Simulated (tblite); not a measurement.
# CH8O2PSi3: the cost of one run

The runs use tblite 0.8.0 and PySCF 2.14.0, with density-fitted response routines of our own; the level of theory stands in each step. All values are computed, except where a source is named. Atoms are numbered from 0 throughout.

### 1 The starting structure

15 atoms, charge 0, multiplicity 2; geometry from: force field or distance geometry start.

Bonds of the start (Å): O0–C1 1.26, C1–O2 1.38, O2–Si3 1.71, Si3–P4 2.21, P4–Si5 2.23, P4–Si6 2.22, Si3–H7 1.48, Si3–H8 1.47, Si5–H9 1.47, Si5–H10 1.47, Si5–H11 1.47, Si6–H12 1.48, Si6–H13 1.46, Si6–H14 1.46.

### 2 Relaxing the molecule with GFN2-xTB

The job: settings as JSON, then the geometry in Å.

```
{"job": {"kind": "relax", "xc": "GFN2-xTB", "basis": "xTB"}, "charge": 0, "multiplicity": 2}
O      2.102000    -2.281000    -0.355700
C      2.208200    -1.529900    -1.366300
O      2.071200    -0.171600    -1.147500
Si     1.725600     0.530300     0.375100
P     -0.417800     0.252500     0.839700
Si    -1.525100     1.947700    -0.092300
Si    -1.223600    -1.580200    -0.129800
H      2.584200    -0.047000     1.431000
H      1.952600     1.979300     0.275200
H     -2.951200     1.678900     0.137400
H     -1.064300     3.184800     0.551700
H     -1.166300     1.890500    -1.513600
H     -2.664500    -1.672100     0.196500
H     -0.520800    -2.772800     0.342000
H     -1.114500    -1.401400    -1.576800
```

Started as:

```sh
$ OMP_NUM_THREADS=1 python probes_run.py task.json out
```

One launch serves the whole session: the jobs run in the order shown.

Q: Estimate the wall time of this first job on 1 thread of Arm Neoverse V1, shared host.

About 1.7 s.
